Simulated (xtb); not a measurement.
**triplet C2H6AlCl2N at GFN2-xTB**

Aim: energy and forces of triplet C2H6AlCl2N. 

Program for the calculation: xtb 6.7.1.

17 further runs of the same task are left out: 17 set aside as unsound or not needed.

### Step 1. Starting point

C2H6AlCl2N has 12 atoms, charge 0, and is taken as a triplet. As SMILES of the parent species, `C[N](C)[Al]([Cl])[Cl]`. The shape comes from GFN2-xTB, which is rough for such elements, and wasn't checked as a minimum. That shape belongs to the parent species and isn't relaxed for this state.

Bond lengths: Al1–Cl2 2.028 Å, Al1–Cl3 2.028 Å, Al1–N4 1.796 Å, N4–C5 1.453 Å, N4–C6 1.453 Å, C5–H7 1.095 Å, C5–H8 1.088 Å, C5–H9 1.096 Å, C6–H10 1.089 Å, C6–H11 1.096 Å, C6–H12 1.096 Å. Some angles: Cl2–Al1–Cl3 120.8°, Cl2–Al1–N4 119.6°, Cl3–Al1–N4 119.6°, Al1–N4–C5 124.0°, Al1–N4–C6 124.0°, C5–N4–C6 112.0°, N4–C5–H7 111.0°, N4–C5–H8 109.4°, N4–C5–H9 110.9°, N4–C6–H10 109.4°.

### Step 2. Energy and gradient at GFN2-xTB

Contents of xcontrol:

```
$chrg 0
$spin 2
$end
```

Contents of mol.xyz:

```xyz
12
C2H6AlCl2N
Al     0.91291000     1.58373000     0.00825000
Cl     2.59194000     1.77836000    -1.11156000
Cl     0.23261000     3.12471000     1.13704000
N      0.01685000     0.02718000     0.00081000
C     -1.19390000    -0.21707000     0.76619000
C      0.41400000    -1.13630000    -0.77331000
H     -2.03362000    -0.45507000     0.10516000
H     -1.44302000     0.67200000     1.34213000
H     -1.05593000    -1.05607000     1.45737000
H      1.31292000    -0.90346000    -1.34171000
H      0.62265000    -1.98939000    -0.11817000
H     -0.37741000    -1.42861000    -1.47221000
```

Command:

```bash
xtb --grad --json -I xcontrol --parallel 1 -- mol.xyz | tee out.txt
```

Output:

```text
* xtb version 6.7.1
   ID    Z sym.   atoms
    1   13 Al     1
    2   17 Cl     2, 3
    3    7 N      4
    4    6 C      5, 6
    5    1 H      7-12

           -------------------------------------------------
          |                Calculation Setup                |
           -------------------------------------------------

          program call               : xtb --grad --json -I xcontrol --parallel 1 -- mol.xyz
          coordinate file            : mol.xyz
          omp threads                :                     1

           -------------------------------------------------
          |                 G F N 2 - x T B                 |
           -------------------------------------------------

      * Hamiltonian:
        H0-scaling (s, p, d)           1.850000    2.230000    2.230000
        zeta-weighting                 0.500000
      * Dispersion:
        s8                             2.700000
        a1                             0.520000
        a2                             5.000000
        s9                             5.000000
      * Repulsion:
        kExp                           1.500000    1.000000
        rExp                           1.000000
      * Coulomb:
        alpha                          2.000000
        third order                    shell-resolved
        anisotropic                    true
        a3                             3.000000
        a5                             4.000000
        cn-shift                       1.200000
        cn-exp                         4.000000
        max-rad                        5.000000

          ...................................................
          :                      SETUP                      :
          :.................................................:
          :  # basis functions                  48          :
          :  # atomic orbitals                  45          :
          :  # shells                           21          :
          :  # electrons                        36          :
          :  max. iterations                   250          :
          :  Hamiltonian                  GFN2-xTB          :
          :  restarted?                      false          :
          :  GBSA solvation                  false          :
          :  PC potential                    false          :
          :  electronic temp.          300.0000000     K    :
          :  accuracy                    1.0000000          :
          :  -> integral cutoff          0.2500000E+02      :
          :  -> integral neglect         0.1000000E-07      :
          :  -> SCF convergence          0.1000000E-05 Eh   :
          :  -> wf. convergence          0.1000000E-03 e    :
          :  Broyden damping             0.4000000          :
          :  net charge                          0          :
          :  unpaired electrons                  2          :
          ...................................................

 iter      E             dE          RMSdq      gap      omega  full diag
   1    -20.4681198 -0.204681E+02  0.810E+00    1.34       0.0  T
   2    -20.4506670  0.174528E-01  0.879E+00    1.79       1.0  T
   3    -20.5775464 -0.126879E+00  0.536E+00    1.99       1.0  T
   4    -20.4510283  0.126518E+00  0.476E+00    2.59       1.0  T
   5    -20.4965229 -0.454946E-01  0.328E+00    2.80       1.0  T
   6    -20.5142931 -0.177702E-01  0.281E+00    2.84       1.0  T
   7    -20.5790332 -0.647401E-01  0.164E+00    2.87       1.0  T
   8    -20.5830026 -0.396935E-02  0.138E+00    2.78       1.0  T
   9    -20.5858955 -0.289295E-02  0.121E+00    2.77       1.0  T
  10    -20.5892471 -0.335163E-02  0.104E+00    2.77       1.0  T
  11    -20.5705275  0.187196E-01  0.165E+00    2.76       1.0  T
  12    -20.5906648 -0.201373E-01  0.960E-01    2.77       1.0  T
  13    -20.6000479 -0.938311E-02  0.316E-02    2.77       1.0  T
  14    -20.5967818  0.326611E-02  0.560E-01    2.77       1.0  T
  15    -20.6000526 -0.327083E-02  0.148E-02    2.77       1.9  T
  16    -20.5999011  0.151512E-03  0.121E-01    2.77       1.0  T
  17    -20.5999033 -0.214781E-05  0.120E-01    2.77       1.0  T
  18    -20.6000267 -0.123442E-03  0.517E-02    2.77       1.0  T
  19    -20.6000486 -0.218447E-04  0.246E-02    2.77       1.2  T
  20    -20.6000544 -0.581193E-05  0.738E-03    2.77       3.9  T
  21    -20.6000549 -0.571546E-06  0.810E-04    2.77      35.6  T
  22    -20.6000549  0.100210E-07  0.125E-03    2.77      23.1  T
  23    -20.6000549  0.539244E-07  0.258E-03    2.77      11.2  T
  24    -20.6000549 -0.169428E-07  0.225E-03    2.77      12.8  T
  25    -20.6000550 -0.535300E-07  0.831E-05    2.77     347.3  T

   *** convergence criteria satisfied after 25 iterations ***

         #    Occupation            Energy/Eh            Energy/eV
      -------------------------------------------------------------
         1        2.0000           -1.0328454             -28.1052
       ...           ...                  ...                  ...
        13        2.0000           -0.4286552             -11.6643
        14        2.0000           -0.4275185             -11.6334
        15        2.0000           -0.4243509             -11.5472
        16        1.9999           -0.4228413             -11.5061
        17        1.7153           -0.4146890             -11.2843
        18        1.2847           -0.4129385             -11.2366
        19        1.0000           -0.2379338              -6.4745 (HOMO)
        20                         -0.1362134              -3.7066 (LUMO)
        21                         -0.0471654              -1.2834
        22                         -0.0414181              -1.1270
        23                         -0.0157599              -0.4288
        24                         -0.0127655              -0.3474
       ...                                ...                  ...
        45                          1.4146444              38.4944
      -------------------------------------------------------------
                  HL-Gap            0.1017203 Eh            2.7680 eV
             Fermi-level           -0.3004436 Eh           -8.1755 eV

 transition dipole moment (au) for excitation:          18          19
     X       Y       Z
  -0.1429   0.0856  -0.2187  total (au/Debye):    0.275   0.699
 dE (eV)             :    4.762
 oscillator strength :  0.12472E-01

 SCC (total)                   0 d,  0 h,  0 min,  0.025 sec
 SCC setup                      ...        0 min,  0.000 sec (  0.460%)
 Dispersion                     ...        0 min,  0.000 sec (  0.242%)
 classical contributions        ...        0 min,  0.000 sec (  0.051%)
 integral evaluation            ...        0 min,  0.002 sec (  7.587%)
 iterations                     ...        0 min,  0.016 sec ( 63.440%)
 molecular gradient             ...        0 min,  0.004 sec ( 15.659%)
 printout                       ...        0 min,  0.003 sec ( 12.495%)

         :::::::::::::::::::::::::::::::::::::::::::::::::::::
         ::                     SUMMARY                     ::
         :::::::::::::::::::::::::::::::::::::::::::::::::::::
         :: total energy             -20.440865134260 Eh    ::
         :: gradient norm              0.089778961051 Eh/a0 ::
         :: HOMO-LUMO gap              2.767951114853 eV    ::
         ::.................................................::
         :: SCC energy               -20.600028775716 Eh    ::
         :: -> isotropic ES            0.028897042442 Eh    ::
         :: -> anisotropic ES         -0.000443565110 Eh    ::
         :: -> anisotropic XC          0.005834058288 Eh    ::
         :: -> dispersion             -0.008284563950 Eh    ::
         :: repulsion energy           0.159163641456 Eh    ::
         :: add. restraining           0.000000000000 Eh    ::
         :: total charge               0.000000000002 e     ::
         :::::::::::::::::::::::::::::::::::::::::::::::::::::

           -------------------------------------------------
          |                Property Printout                |
           -------------------------------------------------

    * Orbital Energies and Occupations

         #    Occupation            Energy/Eh            Energy/eV
      -------------------------------------------------------------
         1        2.0000           -1.0328454             -28.1052
       ...           ...                  ...                  ...
         7        2.0000           -0.5490013             -14.9391
         8        2.0000           -0.5484231             -14.9234
         9        2.0000           -0.5103345             -13.8869
        10        2.0000           -0.4908545             -13.3568
        11        2.0000           -0.4847220             -13.1900
        12        2.0000           -0.4419632             -12.0264
        13        2.0000           -0.4286552             -11.6643
        14        2.0000           -0.4275185             -11.6334
        15        2.0000           -0.4243509             -11.5472
        16        1.9999           -0.4228413             -11.5061
        17        1.7153           -0.4146890             -11.2843
        18        1.2847           -0.4129385             -11.2366
        19        1.0000           -0.2379338              -6.4745 (HOMO)
        20                         -0.1362134              -3.7066 (LUMO)
        21                         -0.0471654              -1.2834
        22                         -0.0414181              -1.1270
        23                         -0.0157599              -0.4288
        24                         -0.0127655              -0.3474
        25                          0.0252267               0.6865
        26                          0.0363643               0.9895
        27                          0.0384123               1.0453
        28                          0.0416180               1.1325
        29                          0.0417012               1.1347
        30                          0.0442901               1.2052
       ...                                ...                  ...
        45                          1.4146444              38.4944
      -------------------------------------------------------------
                  HL-Gap            0.1017203 Eh            2.7680 eV
             Fermi-level           -0.3004436 Eh           -8.1755 eV

     #   Z          covCN         q      C6AA      α(0)
     1  13          2.424     0.219   101.999    20.970
     2  17          0.769    -0.222   105.983    15.748
     3  17          0.769    -0.222   105.985    15.748
     4   7          2.598    -0.127    23.765     7.240
     5   6          3.746    -0.048    21.501     6.614
     6   6          3.746    -0.048    21.499     6.614
     7   1          0.924     0.075     2.037     2.232
     8   1          0.925     0.076     2.022     2.224
     9   1          0.924     0.073     2.051     2.239
    10   1          0.925     0.076     2.023     2.224
    11   1          0.924     0.074     2.038     2.233
    12   1          0.924     0.073     2.049     2.239

 Mol. C6AA /au·bohr⁶  :       2797.978059
 Mol. C8AA /au·bohr⁸  :     109062.458396
 Mol. α(0) /au        :         86.324532

Wiberg/Mayer (AO) data.
largest (>0.10) Wiberg bond orders for each atom

 ---------------------------------------------------------------------------
     #   Z sym  total        # sym  WBO       # sym  WBO       # sym  WBO
 ---------------------------------------------------------------------------
     1  13      3.034 --     2      1.079     3      1.079     4      0.810
     2  17      1.143 --     1      1.079
     3  17      1.143 --     1      1.079
     4   7      3.045 --     6      1.063     5      1.063     1      0.810
     5   6      3.965 --     4      1.063     8      0.975     9      0.939
                             7      0.938
     6   6      3.965 --     4      1.063    10      0.975    12      0.939
                            11      0.938
     7   1      0.972 --     5      0.938
     8   1      0.994 --     5      0.975
     9   1      0.973 --     5      0.939
    10   1      0.994 --     6      0.975
    11   1      0.972 --     6      0.938
    12   1      0.973 --     6      0.939
 ---------------------------------------------------------------------------

Topologies differ in total number of bonds
Writing topology from bond orders to xtbtopo.mol

molecular dipole:
                 x           y           z       tot (Debye)
 q only:       -1.156      -2.007      -0.011
   full:       -1.232      -2.138      -0.012       6.271
molecular quadrupole (traceless):
                xx          xy          yy          xz          yz          zz
 q only:        0.744      -4.945      -4.974       1.431      -0.884       4.229
  q+dip:        0.363      -3.838      -4.057       2.575      -1.534       3.693
   full:        0.465      -2.938      -2.933       0.736      -0.458       2.469

           -------------------------------------------------
          | TOTAL ENERGY              -20.440865134260 Eh   |
          | GRADIENT NORM               0.089778961051 Eh/α |
          | HOMO-LUMO GAP               2.767951114853 eV   |
           -------------------------------------------------

------------------------------------------------------------------------
------------------------------------------------------------------------
 total:
 * wall-time:     0 d,  0 h,  0 min,  0.037 sec
 *  cpu-time:     0 d,  0 h,  0 min,  0.037 sec
 * ratio c/w:     0.999 speedup
 SCF:
 * wall-time:     0 d,  0 h,  0 min,  0.025 sec
 *  cpu-time:     0 d,  0 h,  0 min,  0.025 sec
 * ratio c/w:     0.999 speedup
```

Standard error:

```text
normal termination of xtb
```

Wall time 0.055 s (1 thread of Arm Neoverse N1, shared host).

### Step 3. Outcome

At GFN2-xTB:

| quantity | value |
| --- | --- |
| total energy | -20.44087 Eh |
| dipole moment | 6.27 D |
| HOMO energy (partly filled) | -6.47 eV |
| LUMO energy | -3.71 eV |
| dispersion energy | -21.75 kJ/mol |
| largest force on an atom | 3.821 eV/Å |
| mean polarisability (D4 model) | 86.3 bohr³ |
